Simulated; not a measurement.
# ZrBr: a trial structure relaxed

Where does this trial cell of ZrBr go when cell and atoms are let free?

Program: an electronic-structure code. Level of theory: DFT PBE, scalar-relativistic, plane waves, PAW. These are calculated values, not measurements.

### 1 The system as given

Symmetry: P6mm, No. 183, hexagonal system. The conventional cell has a = 3.262 Å, b = 3.262 Å, c = 6.491 Å, α = 90.00°, β = 90.00°, γ = 120.00°. Zr (site symmetry 6mm) is surrounded by 1 Br at 2.34 Å. Br (site symmetry 6mm) is surrounded by 1 Zr at 2.34 Å.

Structure file:

```
Zr Br
1.0
     3.26202    0.00000    0.00000
    -1.63101    2.82500    0.00000
     0.00000    0.00000    6.49095
Zr Br
1 1
Cartesian
  0.0000 0.0000 4.1901
  0.0000 0.0000 0.0365
```

Recipe of the guess: random cell by space group and Wyckoff sites (P6mm, No. 183). The dimensions are guesses.

### 2 Probe: one point on a coarse mesh

File input.yaml:

```yaml
crystal:
  lattice:
    - [3.26202433, 0.0, 0.0]
    - [-1.63101216, 2.82499594, 0.0]
    - [0.0, 0.0, 6.49095217]
  atoms:
    - { symbol: Zr, position: [0.0, 0.0, 0.64552944] }
    - { symbol: Br, position: [0.0, 0.0, 0.00562994] }
basis:
  ecutwfc: 420
kpoints:
  mp_grid: { grid: [6, 6, 4] }
hamiltonian:
  xc: pbe
scf:
  occupations: { method: gaussian, width: 0.1 }
  lower_state_search: "off"
output:
  forces: true
  stress: true
  eigenvalues: true
```

Started as:

```console
> dft run input.yaml --threads 1 --pin off --max-ram 2560MiB --backend cpu --events-out ev --progress --plain --runs-dir out
```

What it wrote (excerpt; [...] marks lines left out):

```text
[...]
SCF converged after 8 iterations
Free energy (F): -6966.658913 eV
[...]
E sigma→0 (E₀):  -6966.648362 eV
Entropy (-TS):   -0.021101 eV (-10.551 meV/atom)
Fermi energy:    7.479681 eV
[...]
--- Forces (eV/Å), atoms counted from 1 ---
  atom   1  Zr     0.00000000     0.00000000    -1.90439833
  atom   2  Br     0.00000000     0.00000000     1.90434312
[...]
--- Stress (GPa, compression-positive) ---
        5.848324       0.000000      -0.000000
        0.000000       5.848324       0.000000
        0.000000      -0.000000       8.883777
  P = ⅓ Tr σ = 6.8601 GPa (68.601 kbar)
--- Band table (eV; the first three rows and the last of 21) ---
  k-point 0: bands = ["-41.6262", "-20.0074", "-19.2640", "-19.2640", "-8.7302", "2.4687", "3.9921", "6.5130", "6.5130", "7.4906", "8.5585", "8.5585", "10.8749", "10.8749"]
[...]
```

Run time: 0.99 s. Hardware: 1 thread of Intel Xeon 6975P-C (Granite Rapids), shared host; peak memory 0.34 GiB.

The probe gives pressure 6.9 GPa, largest force 1.90 eV/Å, gap on this mesh none (metal). A guess like this is first relaxed loosely on the coarse mesh.

### 3 A loose first relaxation

Edit input.yaml of step 2 so:

```diff
@@ -21 +21,6 @@
   eigenvalues: true
+relax:
+  adjacent_minimum: "off"
+  f_tol: 0.04
+  max_steps: 70
+  cell: { stress_tol: 0.4 }
```

Started as:

```console
> dft run input.yaml --threads 1 --pin off --max-ram 2560MiB --backend cpu --events-out ev --progress --plain --runs-dir out
```

What it wrote:

```text
Warning: RAYON_NUM_THREADS=1 ignored (pool sized by the plan → 1); use --threads N
Engine: dft, x86_64-unknown-linux-gnu
Pseudopotentials: kind: paw
Pseudopotential: Zr, paw, valence charge 12, recommended cutoff 420 eV (normal), Zr.paw
Pseudopotential: Br, paw, valence charge 7, recommended cutoff 420 eV (normal), Br.paw
Functional definition: PBE
  parameter kappa = 0.804
  parameter beta = 0.06672455060314922
  exchange = pbe_x(kappa = kappa, mu = beta*pi^2/3)
  correlation = pbe_c(beta = beta)
Crystal: 2 atoms, lattice volume = 59.815 Å³
Basis set: ecut = 420 eV, 1197 PW (Γ), exchange–correlation on 48×48×90 points (8 copies of the dense FFT grid, shifted against one another)
Bands: 14, of which v1, the nominal top of the filled ones, is band 10 counted from 1 (9 counted from 0)
Symmetry: 12 space group operations
Space group: P6mm (ITA 183), of the structure as read, at distance tolerance 3.9e-5 Å
k-points: 21 of 144 (time reversal used)
Non-local potential: Zr, projectors of the file, l = 0: 3, l = 1: 2, l = 2: 2, l = 3: 2
Non-local potential: Br, projectors of the file, l = 0: 2, l = 1: 2, l = 2: 2
PAW form: soft (Blöchl's): semilocal exchange-correlation on the pseudo side does not see the compensation charge
PAW one-centre angular grid: Zr, 590 points (default); XC on 64 Gauss nodes
PAW one-centre angular grid: Br, 110 points (default); XC on 64 Gauss nodes
Initial density: superposition of atomic densities (neutral atoms: chi_scale 0, normalization atom), corrected by the library's trained network
Initial wavefunctions: pseudopotential atomic-orbital guess
Functional: x = pbe(κ = 0.804, μ = 0.2195149727645171), c = pbe(β = 0.06672455060314922)
SCF iter   1: F=—  HF=-6966.655239 eV  |F-HF|=—  |Δ(HF+E_count)|=         —  Δρ=5.85e-3  dr2=2.07e-2  ethr=1.77e-3  ⟨swp⟩=5.7  Hψ=1685  notcnv=0
preconditioner: auto → LDOS  [metal: Δε(μ)=0.040 eV  Ē_g=7.450 eV  σ=0.100 eV  W_gap=0.22  n_scr=10 (ndim 8)  ℏωp=15.9 eV  f_vac=0.029  D(μ)=4.30/eV (n_scr^D=36)  β→1.0]
SCF iter   2: F=—  HF=-6966.658280 eV  |F-HF|=—  |Δ(HF+E_count)|=   3.04e-3  Δρ=2.19e-3  dr2=5.71e-3  ethr=1.09e-4  ⟨swp⟩=2.1  Hψ=622  notcnv=0
SCF iter   3: F=—  HF=-6966.658790 eV  |F-HF|=—  |Δ(HF+E_count)|=   5.10e-4  Δρ=1.08e-3  dr2=1.46e-3  ethr=3.01e-5  ⟨swp⟩=2.4  Hψ=451  notcnv=0  defer=1
SCF iter   4: F=—  HF=-6966.658906 eV  |F-HF|=—  |Δ(HF+E_count)|=   1.16e-4  Δρ=4.61e-4  dr2=3.66e-4  ethr=7.69e-6  ⟨swp⟩=2.0  Hψ=474  notcnv=0  defer=1
SCF iter   5: F=—  HF=-6966.658878 eV  |F-HF|=—  |Δ(HF+E_count)|=   2.80e-5  Δρ=1.41e-4  dr2=2.86e-5  ethr=1.92e-6  ⟨swp⟩=2.0  Hψ=380  notcnv=0  defer=1
SCF iter   6: F=—  HF=-6966.658911 eV  |F-HF|=—  |Δ(HF+E_count)|=   3.29e-5  Δρ=5.20e-5  dr2=4.54e-6  ethr=1.50e-7  ⟨swp⟩=2.1  Hψ=396  notcnv=0  defer=1
SCF iter   7: F=—  HF=-6966.658912 eV  |F-HF|=—  |Δ(HF+E_count)|=   1.37e-6  Δρ=1.90e-5  dr2=2.19e-7  ethr=2.39e-8  ⟨swp⟩=2.0  Hψ=381  notcnv=0  defer=1
SCF iter   8: F=-6966.658913 eV  HF=-6966.658913 eV  |F-HF|=2.62e-8  |Δ(HF+E_count)|=   3.05e-7  Δρ=5.31e-6  dr2=1.26e-8  ethr=5.26e-10  ⟨swp⟩=6.2  Hψ=1409  notcnv=0
SCF 1 converged in 8 iterations: F = -6966.658913 eV  dr2 = 1.26e-8
relax step   1: F+E_penalty+E_count = -6966.65891255 eV  Δ(F+E_penalty+E_count) = +0.000e0 eV  max|allowed force component| = 1.904e0 eV/Å  Δτ_max = 0.0000 Å  P = +6.860 GPa  Ω = 59.815 Å³  (8 SCF iters, dr2 threshold 1.00e-7 eV, accepted)
Crystal: 2 atoms, lattice volume = 64.696 Å³
Basis set: ecut = 420 eV, 1293 PW (Γ), exchange–correlation on 48×48×90 points (8 copies of the dense FFT grid, shifted against one another)
Initial density: handed on by an earlier stage of this run
Initial wavefunctions: those handed on with the density
SCF iter   1: F=—  HF=-6967.033316 eV  |F-HF|=—  |Δ(HF+E_count)|=         —  Δρ=1.52e-2  dr2=6.88e-1  ethr=3.10e-3  ⟨swp⟩=5.7  Hψ=1610  notcnv=0
preconditioner: auto → Kerker (q_TF=auto, 2.224 Å⁻¹)  [metal: Δε(μ)=0.008 eV  Ē_g=4.988 eV  σ=0.100 eV  W_gap=0.04  n_scr=10 (ndim 8)  ℏωp=13.8 eV  f_vac=0.004  D(μ)=5.08/eV (n_scr^D=54)]
SCF iter   2: F=—  HF=-6966.937527 eV  |F-HF|=—  |Δ(HF+E_count)|=   9.58e-2  Δρ=7.49e-3  dr2=1.88e-1  ethr=3.10e-3  ⟨swp⟩=1.2  Hψ=466  notcnv=0
SCF iter   3: F=—  HF=-6966.900813 eV  |F-HF|=—  |Δ(HF+E_count)|=   3.67e-2  Δρ=2.23e-3  dr2=1.27e-2  ethr=9.90e-4  ⟨swp⟩=2.0  Hψ=390  notcnv=0  defer=2
SCF iter   4: F=—  HF=-6966.898765 eV  |F-HF|=—  |Δ(HF+E_count)|=   2.05e-3  Δρ=7.53e-4  dr2=1.32e-3  ethr=6.67e-5  ⟨swp⟩=1.8  Hψ=460  notcnv=0  defer=2
SCF iter   5: F=—  HF=-6966.898867 eV  |F-HF|=—  |Δ(HF+E_count)|=   1.01e-4  Δρ=2.52e-4  dr2=6.97e-5  ethr=6.95e-6  ⟨swp⟩=2.0  Hψ=371  notcnv=0  defer=2
SCF iter   6: F=—  HF=-6966.898884 eV  |F-HF|=—  |Δ(HF+E_count)|=   1.73e-5  Δρ=6.95e-5  dr2=5.47e-6  ethr=3.67e-7  ⟨swp⟩=2.1  Hψ=410  notcnv=0  defer=2
SCF iter   7: F=—  HF=-6966.898889 eV  |F-HF|=—  |Δ(HF+E_count)|=   4.50e-6  Δρ=1.75e-5  dr2=2.99e-7  ethr=2.88e-8  ⟨swp⟩=2.0  Hψ=390  notcnv=0  defer=2
SCF iter   8: F=-6966.898889 eV  HF=-6966.898889 eV  |F-HF|=1.86e-8  |Δ(HF+E_count)|=   3.63e-7  Δρ=4.07e-6  dr2=1.72e-8  ethr=1.05e-9  ⟨swp⟩=6.9  Hψ=1406  notcnv=0
SCF 2 converged in 8 iterations: F = -6966.898889 eV  dr2 = 1.72e-8
relax step   2: F+E_penalty+E_count = -6966.89888908 eV  Δ(F+E_penalty+E_count) = -2.400e-1 eV  max|allowed force component| = 1.214e-1 eV/Å  Δτ_max = 0.0938 Å  P = -1.727 GPa  Ω = 64.696 Å³  energy of the carried Pulay correction = -5.379e-4 eV  (8 SCF iters, dr2 threshold 2.00e-7 eV, accepted)
Crystal: 2 atoms, lattice volume = 61.781 Å³
Basis set: ecut = 420 eV, 1173 PW (Γ), exchange–correlation on 48×48×90 points (8 copies of the dense FFT grid, shifted against one another)
iter 1 solved again at ethr=2.89e-4 eV; its pass at ethr=3.10e-3 eV (dr2=5.50e-2 eV) is discarded
SCF iter   1: F=—  HF=-6967.027632 eV  |F-HF|=—  |Δ(HF+E_count)|=         —  Δρ=6.36e-3  dr2=5.49e-2  ethr=2.89e-4  ⟨swp⟩=1.0  Hψ=1993  notcnv=0
preconditioner: auto → Kerker (q_TF=auto, 2.242 Å⁻¹)  [metal: Δε(μ)=0.048 eV  Ē_g=6.871 eV  σ=0.100 eV  W_gap=0.26  n_scr=10 (ndim 8)  ℏωp=15.7 eV  f_vac=0.000  D(μ)=4.18/eV (n_scr^D=36)]
SCF iter   2: F=—  HF=-6967.019324 eV  |F-HF|=—  |Δ(HF+E_count)|=   8.31e-3  Δρ=3.38e-3  dr2=1.82e-2  ethr=2.89e-4  ⟨swp⟩=1.0  Hψ=294  notcnv=0
SCF iter   3: F=—  HF=-6967.015282 eV  |F-HF|=—  |Δ(HF+E_count)|=   4.04e-3  Δρ=6.64e-4  dr2=1.26e-3  ethr=9.59e-5  ⟨swp⟩=2.0  Hψ=336  notcnv=0
SCF iter   4: F=—  HF=-6967.015047 eV  |F-HF|=—  |Δ(HF+E_count)|=   2.36e-4  Δρ=2.71e-4  dr2=1.02e-4  ethr=6.64e-6  ⟨swp⟩=1.9  Hψ=342  notcnv=0
SCF iter   5: F=—  HF=-6967.015050 eV  |F-HF|=—  |Δ(HF+E_count)|=   3.65e-6  Δρ=5.90e-5  dr2=3.22e-6  ethr=5.39e-7  ⟨swp⟩=2.2  Hψ=423  notcnv=0
SCF iter   6: F=—  HF=-6967.015052 eV  |F-HF|=—  |Δ(HF+E_count)|=   2.10e-6  Δρ=1.79e-5  dr2=3.33e-7  ethr=1.69e-8  ⟨swp⟩=2.3  Hψ=446  notcnv=0
SCF iter   7: F=-6967.015053 eV  HF=-6967.015053 eV  |F-HF|=2.43e-9  |Δ(HF+E_count)|=   1.81e-7  Δρ=4.61e-6  dr2=3.40e-8  ethr=1.05e-9  ⟨swp⟩=6.4  Hψ=1332  notcnv=0
SCF 3 converged in 7 iterations: F = -6967.015053 eV  dr2 = 3.40e-8
relax step   3: F+E_penalty+E_count = -6967.01505260 eV  Δ(F+E_penalty+E_count) = -1.162e-1 eV  max|allowed force component| = 2.065e-1 eV/Å  Δτ_max = 0.0637 Å  P = -2.131 GPa  Ω = 61.781 Å³  energy of the carried Pulay correction = -2.218e-4 eV  (7 SCF iters, dr2 threshold 2.00e-7 eV, accepted)
[... 11 lines left out ...]
relax step   4: F+E_penalty+E_count = -6967.17943205 eV  Δ(F+E_penalty+E_count) = -1.644e-1 eV  max|allowed force component| = 7.684e-1 eV/Å  Δτ_max = 0.0634 Å  P = -1.885 GPa  Ω = 58.503 Å³  energy of the carried Pulay correction = +1.522e-4 eV  (6 SCF iters, dr2 threshold 2.00e-7 eV, accepted)
[... 12 lines left out ...]
relax step   5: F+E_penalty+E_count = -6967.42188190 eV  Δ(F+E_penalty+E_count) = -2.424e-1 eV  max|allowed force component| = 1.006e0 eV/Å  Δτ_max = 0.0920 Å  P = -1.655 GPa  Ω = 54.942 Å³  energy of the carried Pulay correction = +5.828e-4 eV  (7 SCF iters, dr2 threshold 2.00e-7 eV, accepted)
[... 11 lines left out ...]
relax step   6: F+E_penalty+E_count = -6967.60567987 eV  Δ(F+E_penalty+E_count) = -1.838e-1 eV  max|allowed force component| = 5.348e-1 eV/Å  Δτ_max = 0.1034 Å  P = +0.519 GPa  Ω = 51.960 Å³  energy of the carried Pulay correction = +9.645e-4 eV  (6 SCF iters, dr2 threshold 2.00e-7 eV, accepted)
[... 11 lines left out ...]
relax step   7: F+E_penalty+E_count = -6967.61031829 eV  Δ(F+E_penalty+E_count) = -4.638e-3 eV  max|allowed force component| = 9.535e-2 eV/Å  Δτ_max = 0.0437 Å  P = +2.287 GPa  Ω = 50.451 Å³  energy of the carried Pulay correction = +1.166e-3 eV  (6 SCF iters, dr2 threshold 2.00e-7 eV, accepted)
[... 10 lines left out ...]
relax step   8: F+E_penalty+E_count = -6967.62223307 eV  Δ(F+E_penalty+E_count) = -1.191e-2 eV  max|allowed force component| = 7.839e-3 eV/Å  Δτ_max = 0.0066 Å  P = +0.044 GPa  Ω = 51.888 Å³  energy of the carried Pulay correction = +9.740e-4 eV  (6 SCF iters, dr2 threshold 2.00e-7 eV, accepted)
Basis set: ecut = 420 eV, 1037 PW (Γ), exchange–correlation on 48×48×72 points (8 copies of the dense FFT grid, shifted against one another)
Initial wavefunctions: pseudopotential atomic-orbital guess (no wavefunctions were taken with the density)
iter 1 solved again at ethr=4.77e-7 eV; its pass at ethr=3.10e-3 eV (dr2=9.05e-5 eV) is discarded
SCF iter   1: F=—  HF=-6967.621966 eV  |F-HF|=—  |Δ(HF+E_count)|=         —  Δρ=9.75e-5  dr2=4.33e-7  ethr=4.77e-7  ⟨swp⟩=3.3  Hψ=2386  notcnv=0
preconditioner: auto → none  [metal: Δε(μ)=0.084 eV  Ē_g=7.921 eV  σ=0.100 eV  W_gap=0.45  n_scr=8 (ndim 8)  ℏωp=17.1 eV  f_vac=0.000  D(μ)=3.21/eV (n_scr^D=34)]
SCF iter   2: F=—  HF=-6967.621976 eV  |F-HF|=—  |Δ(HF+E_count)|=   9.91e-6  Δρ=4.87e-5  dr2=1.02e-7  ethr=2.28e-9  ⟨swp⟩=2.2  Hψ=497  notcnv=0
SCF iter   3: F=—  HF=-6967.621977 eV  |F-HF|=—  |Δ(HF+E_count)|=   1.00e-6  Δρ=3.66e-6  dr2=7.66e-9  ethr=5.36e-10  ⟨swp⟩=2.0  Hψ=472  notcnv=0
SCF iter   4: F=—  HF=-6967.621977 eV  |F-HF|=—  |Δ(HF+E_count)|=   2.81e-9  Δρ=1.39e-6  dr2=2.43e-9  ethr=4.03e-11  ⟨swp⟩=2.1  Hψ=417  notcnv=0
iter 5 did not close the SCF: its close was put off for the readings that it lacked (scf_convergence_deferred on its scf_iter line)
SCF iter   5: F=-6967.621977 eV  HF=-6967.621977 eV  |F-HF|=6.73e-11  |Δ(HF+E_count)|=  3.33e-10  Δρ=5.72e-7  dr2=6.60e-11  ethr=1.28e-11  ⟨swp⟩=2.0  Hψ=395  notcnv=0
SCF iter   6: F=-6967.621977 eV  HF=-6967.621977 eV  |F-HF|=6.37e-12  |Δ(HF+E_count)|=  8.73e-11  Δρ=7.37e-8  dr2=6.33e-12  ethr=1.00e-12  ⟨swp⟩=2.6  Hψ=1020  notcnv=0
SCF 9 converged in 6 iterations: F = -6967.621977 eV  dr2 = 6.33e-12
relax step   9: F+E_penalty+E_count = -6967.62197706 eV  Δ(F+E_penalty+E_count) = +2.560e-4 eV  max|allowed force component| = 7.858e-3 eV/Å  Δτ_max = 0.0000 Å  P = +0.034 GPa  Ω = 51.888 Å³  stress off target by 2.69e-1 GPa  SCF on the basis re-selected at this cell (its energy is not comparable with the rows above)  (6 SCF iters)
basis re-selected at this cell: Δ(F+E_penalty+E_count) = +2.560e-4 eV, ΔP = -0.010 GPa vs the last step (what re-selecting the basis moved, of the pressure what is left beyond the Pulay correction that the steps carried, after the strain that the cell walked since its last selection, with what the two solves' SCF thresholds leave and, on support functions, any second-order correction that the steps lacked; it is no measure of the basis error at this ecutwfc). The dense FFT grid was sized anew with the basis: this SCF ran on 24×24×36 points, the steps before it on 24×24×45, so part of this shift can come from that change (see relax.cell in the input reference). This SCF's stress stands 2.69e-1 GPa from its target on what of the cell is left free (relax.cell.stress_tol is 4.00e-1 GPa) and its largest allowed force component is 7.86e-3 eV/Å (relax.f_tol is 4.00e-2 eV/Å): within both
SCF converged after 6 iterations
Free energy (F): -6967.621977 eV
Harris-Foulkes:  -6967.621977 eV  (|F-HF|=6.37e-12)
Internal energy: -6967.605942 eV  (E = F + TS)
E sigma→0 (E₀):  -6967.613960 eV
Entropy (-TS):   -0.016035 eV (-8.018 meV/atom)
Fermi energy:    9.226491 eV
--- Per-component energies (eV) ---
  E_band       = -146.949261
  E_kinetic    = 464.997326
  E_local      = -979.037592  (includes V_loc(G=0)·N_el)
  E_nonlocal   = 151.205127
  E_hartree    = 300.514517
  E_xc         = -425.088666
  E_vxc        = -293.141031  (∫ρ·V_xc dr)
  E_paw        = -5200.731649  (= ΣΔE_a)
  E_vpaw       = -92.002137  (= ΣTr[D̂ρ^β])
  E_aug_tail   = 0.000026  (compensation charges beyond the density's cutoff)
  E_ewald      = -1279.465031
  E_smearing   = -0.016035  (= −TS)
  E_closure    = -0.000000  (closes the sum)
  Σ components = -6967.621977   (vs F -6967.621977, Δ=0.00e0)
--- Forces (eV/Å), atoms counted from 1 ---
  atom   1  Zr    -0.00000000     0.00000000    -0.00785560
  atom   2  Br     0.00000000    -0.00000000     0.00786119
  max |Σ_I F_I| component: 5.59e-6 eV/Å
--- Stress (GPa, compression-positive) ---
        0.185753       0.000000      -0.000000
        0.000000       0.185753      -0.000000
       -0.000000      -0.000000      -0.269301
  P = ⅓ Tr σ = 0.0341 GPa (0.341 kbar)
--- Band table (eV; the first three rows and the last of 21) ---
  k-point 0: bands = ["-40.1159", "-18.3408", "-17.8426", "-17.8426", "-7.3308", "4.2816", "6.0315", "7.7953", "7.7953", "10.2186", "10.2186", "11.2139", "11.5456", "11.5456"]
  k-point 1: bands = ["-40.1158", "-18.3559", "-17.8424", "-17.8424", "-7.1604", "3.2402", "6.2694", "7.5928", "7.5928", "10.2326", "10.2326", "12.0781", "12.0781", "12.4751"]
  k-point 2: bands = ["-40.1158", "-18.3708", "-17.8422", "-17.8422", "-6.9785", "2.4534", "6.3867", "7.4208", "7.4208", "10.2467", "10.2467", "12.6376", "12.6376", "12.8488"]
  k-point 20: bands = ["-40.0674", "-18.3003", "-18.1226", "-18.1226", "-6.0373", "3.6344", "4.3375", "4.3375", "9.1599", "9.1599", "11.0256", "11.0256", "13.7586", "15.1728"]
--- Relaxed structure (8 steps of the walk, 8 accepted, 1 SCFs on fresh bases) ---
  F+E_penalty+E_count = -6967.62197706 eV   max|allowed force component| = 7.858e-3 eV/Å   (the final SCF, on the basis selected at the relaxed cell)
  cell:  # Å, volume = 51.8881 Å³
    - [3.3983487183066083, -3.0073924887331365e-9, 4.286689712214141e-33]
    - [-1.6991743565488258, 2.943056322475506, 3.885155167904633e-33]
    - [8.529886690789543e-33, 1.3851597007391234e-32, 5.188012247913578]
  atoms:
    - { symbol: Zr, position: [-9.194653497284767e-36, -4.5449739528685214e-35, 0.5756733020317616] }
    - { symbol: Br, position: [9.194653497284938e-36, 4.544973952868564e-35, 0.07548607796823824] }
```

Run time: 11 s. Hardware: 1 thread of Intel Xeon 6975P-C (Granite Rapids), shared host; peak memory 0.36 GiB.

Step by step:

| step | energy from step 1 (eV/cell) | largest force component (eV/Å) | pressure (GPa) | volume (Å³) |
| --- | --- | --- | --- | --- |
| 1 | 0.0000 | 1.9044 | 6.86 | 59.82 |
| 2 | -0.2400 | 0.1214 | -1.73 | 64.70 |
| 3 | -0.3561 | 0.2065 | -2.13 | 61.78 |
| 4 | -0.5205 | 0.7684 | -1.89 | 58.50 |
| 5 | -0.7630 | 1.0065 | -1.65 | 54.94 |
| 6 | -0.9468 | 0.5348 | 0.52 | 51.96 |
| 7 | -0.9514 | 0.0953 | 2.29 | 50.45 |
| 8 | -0.9633 | 0.0078 | 0.04 | 51.89 |
| 9 | -0.9631 | 0.0079 | 0.03 | 51.89 |

Step 1 is the start. Step 9 repeats the geometry before it on a plane-wave basis chosen anew for that cell, so its energy need not be comparable with the rows above.

|  | before | after | change |
| --- | --- | --- | --- |
| a (Å) | 3.262 | 3.398 | +4.2 % |
| b (Å) | 3.262 | 3.398 | +4.2 % |
| c (Å) | 6.491 | 5.188 | -20.1 % |
| volume (Å³/atom) | 29.91 | 25.94 | -13.3 % |
| shortest distance (Å) | 2.337 | 2.593 | +10.9 % |
| space group (0.01 Å) | P6mm | P6/mmm | changed |

Forces and stress were held to the start's 12 operations: a distortion of lower symmetry was not tested.

(Part 1 of 2 ends here.)
